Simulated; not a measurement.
**OsO3: a trial structure relaxed**

The task: take a trial cell of OsO3 to zero force and stress.

Method: DFT PBE, scalar-relativistic, plane waves, PAW.

**1. Starting point**

It takes space group Im-3m (No. 229, cubic). Conventional cell: a = 4.317 Å, b = 4.317 Å, c = 4.317 Å, α = 90.00°, β = 90.00°, γ = 90.00°. Around Os (site symmetry m-3m) lie 6 O at 2.16 Å. O (site symmetry 4/mmm) is surrounded by 2 Os at 2.16 Å.

As a file:

```
Os O
1.0
    -2.15839    2.15839    2.15839
     2.15839   -2.15839    2.15839
     2.15839    2.15839   -2.15839
Os O
1 3
Direct
  0.00000 0.00000 0.00000
  0.00000 0.50000 0.50000
  0.50000 0.00000 0.50000
  0.50000 0.50000 0.00000
```

Recipe of the guess: random cell by space group and Wyckoff sites (Im-3m, No. 229). The dimensions are guesses.

**2. The guess as it stands, on a coarse mesh**

Contents of input.yaml:

```yaml
crystal:
  lattice:
    - [-2.15838711, 2.15838711, 2.15838711]
    - [2.15838711, -2.15838711, 2.15838711]
    - [2.15838711, 2.15838711, -2.15838711]
  atoms:
    - { symbol: Os, position: [0.0, 0.0, 0.0], spin: 1.0 }
    - { symbol: O, position: [0.0, 0.5, 0.5] }
    - { symbol: O, position: [0.5, 0.0, 0.5] }
    - { symbol: O, position: [0.5, 0.5, 0.0] }
basis:
  ecutwfc: 420
kpoints:
  mp_grid: { grid: [6, 6, 6] }
hamiltonian:
  xc: pbe
scf:
  occupations: { method: gaussian, width: 0.1 }
  lower_state_search: "off"
output:
  forces: true
  stress: true
  eigenvalues: true
  populations: true
magnetization:
  spin_polarized: true
```

Started as:

```bash
$ dft run input.yaml --threads 1 --pin off --max-ram 2048MiB --backend cpu --events-out ev --progress --plain --runs-dir out
```

The session goes on with these runs: rough relaxation on the coarse mesh; final relaxation.

Before running it: what results should come out? Wanted: conventional cell; volume; energy over the elements; gap on the mesh.

**Answer**, as computed:

| quantity | value |
| --- | --- |
| symmetry at the end (tolerance 0.05 Å) | space group Im-3m (No. 229) |
| conventional cell | a = 4.155 Å, b = 4.155 Å, c = 4.155 Å, α = 90.00°, β = 90.00°, γ = 90.00° |
| volume | 8.97 Å³/atom |
| energy over the elements (uncorrected; H, N, O, F and Cl as molecules) | +0.58 eV/atom |
| gap on the mesh | none (metal) |

The space group Im-3m (No. 229) is kept, and the volume per atom shrinks by 10.8 %. With a positive formation energy it can't be a ground state. A structure relaxed within its symmetry needn't be a true minimum. Spin-orbit coupling is left out, which matters for the bands of Os. Metallic runs without spin could have a lower magnetic solution. Only one magnetic start was tried.

Wall times with 4 atoms in the input, where recorded: PBE single point, 2.8 s; PBE cell relaxation (2 runs), 10 to 21 s each. They ran on one thread of Intel Xeon Platinum 8488C (Sapphire Rapids). The times give a sense of scale, and aren't a controlled comparison. The hosts were shared with other jobs. The program was a development build.
